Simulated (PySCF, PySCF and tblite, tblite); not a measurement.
# nido-B6H10 (I for H, site b on B) (B₆H₉I): a path driven as a shift of bonds, and NMR exchange, part 2 of 2

PySCF and tblite. Atoms count from 0. Earlier steps stand in the parts before.

## (12) Shieldings, saddle of leg 1: PBE/def2-TZVP+pcSseg-1

What the job is given:

```
{"job": {"kind": "nmr", "xc": "PBE", "basis": {"default": "pcSseg-1", "I": "def2-TZVP"}, "pop": false}, "charge": 0, "multiplicity": 1}
B     -0.858920    -1.354461     0.168387
B     -1.016859     0.038074     1.106633
B      0.953057     0.494411    -0.909989
B      0.081405     1.267189     0.481005
B      0.604195    -0.413852     0.563508
B      0.311061    -1.143508    -1.020899
H     -1.237666    -2.427227     0.545185
H     -1.550811     0.215632     2.165653
H      1.974644     0.919462    -1.367630
I      0.800790     3.007986     1.516495
H      1.456394    -0.790047     1.318134
H      0.886109    -1.941493    -1.708796
H     -1.501969    -0.626501    -0.618385
H     -1.228625     1.228868     0.429285
H      0.134007     1.553989    -0.830354
H      0.193189    -0.028522    -1.838232
```

The log of the run:

```text
coarse grid: 61360 points
cycle   1  E = -447.6299274835  dE = -3.697e+01  |g| = 4.305e+00  |ddm| = 1.996e+01
cycle   2  E = -319.2243109721  dE =  1.284e+02  |g| = 1.178e+01  |ddm| = 7.842e+01
cycle   3  E = -448.9436582830  dE = -1.297e+02  |g| = 2.633e+00  |ddm| = 7.835e+01
cycle   4  E = -445.9267450055  dE =  3.017e+00  |g| = 3.911e+00  |ddm| = 1.437e+01
cycle   5  E = -451.8711180161  dE = -5.944e+00  |g| = 4.221e-01  |ddm| = 1.150e+01
cycle   6  E = -451.8348373148  dE =  3.628e-02  |g| = 5.652e-01  |ddm| = 1.536e+00
cycle   7  E = -451.9190602171  dE = -8.422e-02  |g| = 1.924e-01  |ddm| = 8.623e-01
cycle   8  E = -451.9304677900  dE = -1.141e-02  |g| = 6.041e-02  |ddm| = 2.880e-01
cycle   9  E = -451.9313480698  dE = -8.803e-04  |g| = 1.737e-02  |ddm| = 9.378e-02
cycle  10  E = -451.9313695832  dE = -2.151e-05  |g| = 1.431e-02  |ddm| = 3.875e-02
cycle  11  E = -451.9314332345  dE = -6.365e-05  |g| = 3.380e-03  |ddm| = 2.266e-02
cycle  12  E = -451.9314358315  dE = -2.597e-06  |g| = 1.875e-03  |ddm| = 7.691e-03
final grid: 129640 points
cycle  13  E = -451.9314607691  dE =  2.513e-06  |g| = 3.447e-03  |ddm| = 1.068e-02
cycle  14  E = -451.9314506258  dE =  1.014e-05  |g| = 6.515e-03  |ddm| = 1.411e-02
cycle  15  E = -451.9314646813  dE = -1.406e-05  |g| = 6.378e-04  |ddm| = 9.018e-03
cycle  16  E = -451.9314647987  dE = -1.174e-07  |g| = 1.048e-04  |ddm| = 8.272e-04
cycle  17  E = -451.9314648005  dE = -1.776e-09  |g| = 2.866e-05  |ddm| = 1.375e-04
cycle  18  E = -451.9314648007  dE = -2.366e-10  |g| = 7.831e-06  |ddm| = 4.339e-05
converged SCF energy = -451.9314648007

GIAO shielding tensors (ppm)
atom      isotropic    diamagn.    paramagn.     s11        s22        s33       span
  0 B      112.578     195.925     -83.347     81.054     87.372    169.308     88.255
  1 B       52.305     202.108    -149.803    -23.718     60.645    119.989    143.706
  2 B       99.023     201.298    -102.275     69.464    101.357    126.248     56.784
  3 B       89.328     196.627    -107.299     57.307     83.509    127.169     69.862
  4 B      147.769     205.390     -57.621    137.282    150.079    155.947     18.665
  5 B       51.357     202.613    -151.255    -27.660     61.267    120.465    148.126
  6 H       27.985      29.371      -1.386     25.222     26.077     32.656      7.433
  7 H       24.811      29.109      -4.298     20.869     26.649     26.915      6.045
  8 H       27.109      28.791      -1.682     22.422     27.401     31.503      9.081
  9 I          nan         nan         nan        nan        nan        nan        nan
 10 H       31.439      28.766       2.673     25.274     28.274     40.767     15.494
 11 H       24.841      29.280      -4.438     22.191     24.580     27.753      5.562
 12 H       29.986      29.111       0.875     26.172     27.847     35.939      9.767
 13 H       29.509      29.545      -0.037     22.371     31.628     34.526     12.155
 14 H       28.780      29.684      -0.904     23.644     27.238     35.460     11.815
 15 H       30.794      31.556      -0.761     23.815     31.970     36.597     12.782
```

It took 57 s on 1 thread of AMD EPYC 7B13, shared host; peak memory 0.75 GiB.

In short: HOMO -6.45 eV, LUMO -2.73 eV; dipole 2.28 D.

The fields below are evaluated on a grid from the run's orbitals.

Frontier orbitals at PBE/def2-TZVP+pcSseg-1, with the share of their density that lies nearest to each atom:

```tsv
orbital	energy (eV)	lies on
HOMO	-6.45	I9 64 %; B0, B1 about 7 % each
LUMO	-2.73	B1, B5 about 15 % each; H12 11 %; B3 8 %
```

ELF in a plane through or near 9 of the atoms.

Values, 10 rows by 14 columns:
```
0.00 0.00 0.00 0.00 0.00 0.00 0.00 0.00 0.00 0.00 0.00 0.00 0.00 0.00
0.00 0.00 0.00 0.00 0.00 0.00 0.00 0.07 0.03 0.00 0.00 0.00 0.00 0.00
0.00 0.00 0.00 0.01 0.14 0.01 0.30 1.00 1.00 0.04 0.01 0.01 0.00 0.00
0.00 0.00 0.00 0.89 1.00 0.48 0.33 0.57 0.73 0.02 0.51 0.72 0.33 0.01
0.00 0.00 0.00 0.75 0.98 0.50 0.75 0.34 0.65 0.44 0.51 0.49 0.70 0.09
0.00 0.00 0.00 0.01 0.41 0.86 0.57 0.53 0.23 0.65 0.30 0.30 0.73 0.12
0.00 0.00 0.00 0.47 0.99 0.33 0.77 0.29 0.43 0.08 0.54 0.82 0.55 0.02
0.00 0.00 0.00 0.35 1.00 0.79 0.20 0.95 1.00 0.70 0.01 0.04 0.00 0.00
0.00 0.00 0.00 0.00 0.02 0.02 0.01 0.78 0.99 0.28 0.00 0.00 0.00 0.00
0.00 0.00 0.00 0.00 0.00 0.00 0.00 0.00 0.00 0.00 0.00 0.00 0.00 0.00
```
The map spans 12.1 Å across and 10.2 Å up, centred on the molecule. Atoms in the plane (x, y in Å): B0 (-1.3, -1.0), B1 (0.4, -1.5), B2 (0.2, 1.4), B3 (1.4, 0.0), B5 (-1.4, 0.7), H6 (-2.1, -1.8), H7 (0.9, -2.5), H8 (0.5, 2.5), H11 (-2.4, 1.4).

On the surface of density 0.002 e/bohr³ the electrostatic potential runs from -0.49 to 1.75 V.

## (13) Shieldings, end: PBE/def2-TZVP+pcSseg-1

What the job is given:

```
{"job": {"kind": "nmr", "xc": "PBE", "basis": {"default": "pcSseg-1", "I": "def2-TZVP"}, "pop": false}, "charge": 0, "multiplicity": 1}
B     -0.982868    -1.266128     0.280733
B     -1.045635     0.114550     1.185590
B      0.908786     0.542634    -0.858418
B      0.063536     1.279438     0.544994
B      0.574047    -0.407092     0.574096
B      0.173129    -1.090096    -0.998027
H     -1.299239    -2.393725     0.542835
H     -1.415380     0.317791     2.308178
H      1.966227     0.893508    -1.295261
I      0.808209     3.036383     1.528004
H      1.460727    -0.807283     1.274749
H      0.664112    -1.953286    -1.669265
H     -1.167105    -1.046748    -1.035122
H     -1.281984     1.192218     0.425319
H      0.112080     1.584575    -0.805613
H      0.199373     0.017564    -1.828171
```

The log of the run:

```text
coarse grid: 61360 points
cycle   1  E = -447.7659078522  dE = -3.708e+01  |g| = 4.263e+00  |ddm| = 1.995e+01
cycle   2  E = -319.6087301867  dE =  1.282e+02  |g| = 1.175e+01  |ddm| = 8.954e+01
cycle   3  E = -448.4896012369  dE = -1.289e+02  |g| = 2.687e+00  |ddm| = 8.941e+01
cycle   4  E = -442.4972102704  dE =  5.992e+00  |g| = 4.726e+00  |ddm| = 1.686e+01
cycle   5  E = -451.8407976986  dE = -9.344e+00  |g| = 5.759e-01  |ddm| = 1.416e+01
cycle   6  E = -451.7320076821  dE =  1.088e-01  |g| = 8.223e-01  |ddm| = 1.921e+00
cycle   7  E = -451.9361795476  dE = -2.042e-01  |g| = 1.787e-01  |ddm| = 1.273e+00
cycle   8  E = -451.9450717205  dE = -8.892e-03  |g| = 6.537e-02  |ddm| = 2.752e-01
cycle   9  E = -451.9457049376  dE = -6.332e-04  |g| = 3.616e-02  |ddm| = 1.202e-01
cycle  10  E = -451.9458937607  dE = -1.888e-04  |g| = 2.333e-02  |ddm| = 7.067e-02
cycle  11  E = -451.9460686518  dE = -1.749e-04  |g| = 3.758e-03  |ddm| = 3.354e-02
cycle  12  E = -451.9460728178  dE = -4.166e-06  |g| = 1.297e-03  |ddm| = 7.299e-03
final grid: 129640 points
cycle  13  E = -451.9460350426  dE =  6.725e-07  |g| = 2.169e-03  |ddm| = 7.598e-03
cycle  14  E = -451.9460321682  dE =  2.874e-06  |g| = 3.789e-03  |ddm| = 7.568e-03
cycle  15  E = -451.9460363578  dE = -4.190e-06  |g| = 3.033e-04  |ddm| = 4.948e-03
cycle  16  E = -451.9460363815  dE = -2.369e-08  |g| = 5.917e-05  |ddm| = 3.735e-04
cycle  17  E = -451.9460363824  dE = -9.416e-10  |g| = 1.655e-05  |ddm| = 8.368e-05
converged SCF energy = -451.9460363824

GIAO shielding tensors (ppm)
atom      isotropic    diamagn.    paramagn.     s11        s22        s33       span
  0 B       75.872     200.121    -124.248     34.090     56.126    137.402    103.312
  1 B       77.215     198.960    -121.744     37.931     60.942    132.774     94.844
  2 B      108.699     200.678     -91.979     96.671     99.164    130.260     33.589
  3 B       71.190     197.097    -125.907     26.112     71.900    115.558     89.446
  4 B      150.914     204.901     -53.987    137.720    150.934    164.088     26.368
  5 B       83.606     202.223    -118.618     38.207     89.852    122.758     84.551
  6 H       26.105      29.175      -3.070     24.061     25.732     28.523      4.462
  7 H       26.131      28.913      -2.782     22.948     25.911     29.533      6.585
  8 H       27.742      28.968      -1.226     22.710     27.281     33.235     10.525
  9 I          nan         nan         nan        nan        nan        nan        nan
 10 H       31.413      29.059       2.355     25.154     28.000     41.086     15.933
 11 H       26.305      28.912      -2.607     22.806     25.324     30.783      7.977
 12 H       33.224      31.517       1.707     25.647     34.639     39.385     13.738
 13 H       31.886      29.327       2.559     25.011     35.011     35.635     10.624
 14 H       29.196      29.766      -0.570     22.677     28.480     36.431     13.754
 15 H       30.387      31.399      -1.012     26.508     31.385     33.269      6.761
```

It took 48 s on 1 thread of AMD EPYC 7B13, shared host; peak memory 0.72 GiB.

This run: HOMO -6.34 eV, LUMO -2.38 eV; dipole 2.60 D.

## (14) The path in numbers

What the job is given:

```
{"job": {"charge": 0, "mult": 1, "kind": "path", "motion": "shift", "what": "move of a bridging hydrogen to the next edge", "atoms": [12, 1, 4], "drives": [{"terms": [["d", [12, 1], 1], ["d", [12, 4], -1]], "neg": true, "n": 14}], "study": "path", "level": {"kind": "nmr", "xc": "PBE", "basis": {"default": "pcSseg-1", "I": "def2-TZVP"}}, "fields": [200, 800, 900], "first": 2, "seed": 153, "refine": {"xc": "PBE0", "basis": "def2-SVP"}}, "charge": 0, "multiplicity": 1}
B     -0.841871    -1.483891     0.000471
B     -1.034330    -0.182336     1.082834
B      0.930944     0.478716    -0.975481
B     -0.158158     1.391465     0.410657
B      0.543567    -0.307242     0.568867
B      0.331332    -1.167169    -1.074384
H     -1.221178    -2.528352     0.382239
H     -1.602866    -0.038850     2.094364
H      1.998288     0.808928    -1.339322
I      0.918357     2.836875     1.643942
H      1.414282    -0.533642     1.326623
H      1.070325    -1.936428    -1.569350
H     -1.816037    -0.572743     0.102221
H     -1.280374     1.763843     0.251634
H      0.250705     1.578833    -0.851229
H      0.207310    -0.097473    -1.887208
```

The log of the run:

```text
stationary points (kcal/mol above the start)
  n  kind          group   xTB      DFT    lowest mode
  0  minimum      C1       0.00     0.00     100.6
  1  saddle       C1       6.19     7.96    -229.8
  2  minimum      C1       1.52    -1.15     131.1

GFN2-xTB energies: T/K, barrier G, reaction G (kcal/mol), k forward, k back (1/s)
 150.00     4.56     1.30   7.08e+05   5.46e+07
 200.00     4.57     1.29   4.23e+07   1.08e+09
 250.00     4.57     1.27   5.23e+08    6.8e+09
 298.15     4.57     1.25   2.77e+09    2.3e+10
 350.00     4.57     1.23   1.03e+10   5.99e+10
 400.00     4.56     1.20   2.68e+10   1.21e+11
 500.00     4.55     1.13   1.07e+11   3.33e+11

PBE0-D3(BJ)/def2-SVP energies: T/K, barrier G, reaction G (kcal/mol), k forward, k back (1/s)
 150.00     7.69    -1.36       19.5      0.202
 200.00     7.70    -1.37   1.61e+04        513
 250.00     7.70    -1.38   9.62e+05   5.93e+04
 298.15     7.70    -1.40   1.41e+07   1.31e+06
 350.00     7.70    -1.43   1.14e+08   1.46e+07
 400.00     7.69    -1.46   5.24e+08   8.33e+07
 500.00     7.68    -1.53   4.59e+09   9.83e+08

PBE/pcSseg-1 I:def2-TZVP + D3(BJ) energies: T/K, barrier G, reaction G (kcal/mol), k forward, k back (1/s)
 150.00     6.33    -1.38   1.86e+03       18.4
 200.00     6.34    -1.38   4.91e+05   1.51e+04
 250.00     6.34    -1.40   1.48e+07   8.89e+05
 298.15     6.34    -1.42   1.39e+08   1.27e+07
 350.00     6.34    -1.44   8.04e+08   1.01e+08
 400.00     6.33    -1.47   2.89e+09   4.52e+08
 500.00     6.32    -1.54    1.8e+10   3.81e+09
```

Barriers by level (kcal/mol; entropies in cal/(mol K)). Zero-point and thermal terms come from xTB in every row. ΔG‡ leaves symmetry out; the rate counts one path; effective ΔG‡, where given, is the barrier that would give that rate by Eyring's equation alone:

```tsv
level	ΔE‡	with zero-point	ΔH‡	ΔS‡	ΔG‡ (298 K)	ΔE of reaction	k at 298 K (1/s)	effective ΔG‡
GFN2-xTB	6.19	4.52	4.52	-0.2	4.57	1.52	2.8e+09	4.57
PBE0-D3(BJ)/def2-SVP	9.32	7.65	7.65	-0.2	7.70	-1.14	1.4e+07	7.70
PBE/pcSseg-1 I:def2-TZVP + D3(BJ)	7.96	6.29	6.29	-0.2	6.34	-1.15	1.4e+08	6.34
```

Sites that the driver pairs across this motion, and where their lines would merge (no couplings; faster rotations or exchange between molecules can average them sooner):

```tsv
nucleus	sites: shielding (ppm)	proton frequency (MHz)	spread (Hz)	coalescence (K)	lines at 298 K
¹¹B	B3: 98.2; B3 (end): 71.2	900	7799	not given	–
¹¹B	B2: 82.8; B2 (end): 108.7	900	7475	not given	–
¹H	H13: 29.17; H13 (end): 31.89	900	2443	not given	–
¹H	H15: 32.91; H15 (end): 30.39	900	2268	not given	–
¹¹B	B1: 82.8; B1 (end): 77.2	900	1618	not given	–
¹¹B	B5: 78.5; B5 (end): 83.6	900	1470	not given	–
¹H	H8: 26.15; H8 (end): 27.74	900	1433	not given	–
¹¹B	B0: 78.6; B0 (end): 75.9	900	782	not given	–
```

A dash: the driver gave no coalescence for this row (it judged the minor form too scarce).

Rows that set an atom against itself at the end compare its shielding in the two forms.

## (15) Summary of results

The summary covers parts 1 to 2.

```
                                   quantity                             value
barrier (PBE/pcSseg-1 I:def2-TZVP + D3(BJ))  ΔE‡ 8.0, ΔG‡(298 K) 6.3 kcal/mol
                         barrier (GFN2-xTB)                  ΔE‡ 6.2 kcal/mol
                              rate at 298 K                       1.4e+08 s⁻¹
                            end of the path      -1.1 kcal/mol from the start
```

In words: DFT puts the top 8.0 kcal/mol above the start (xTB: 6.2); the rate from the DFT barrier is 1.4e+08 s⁻¹ at 298 K. An error of 1.4 kcal/mol changes that rate tenfold. It was not proven that each saddle links the two ends.
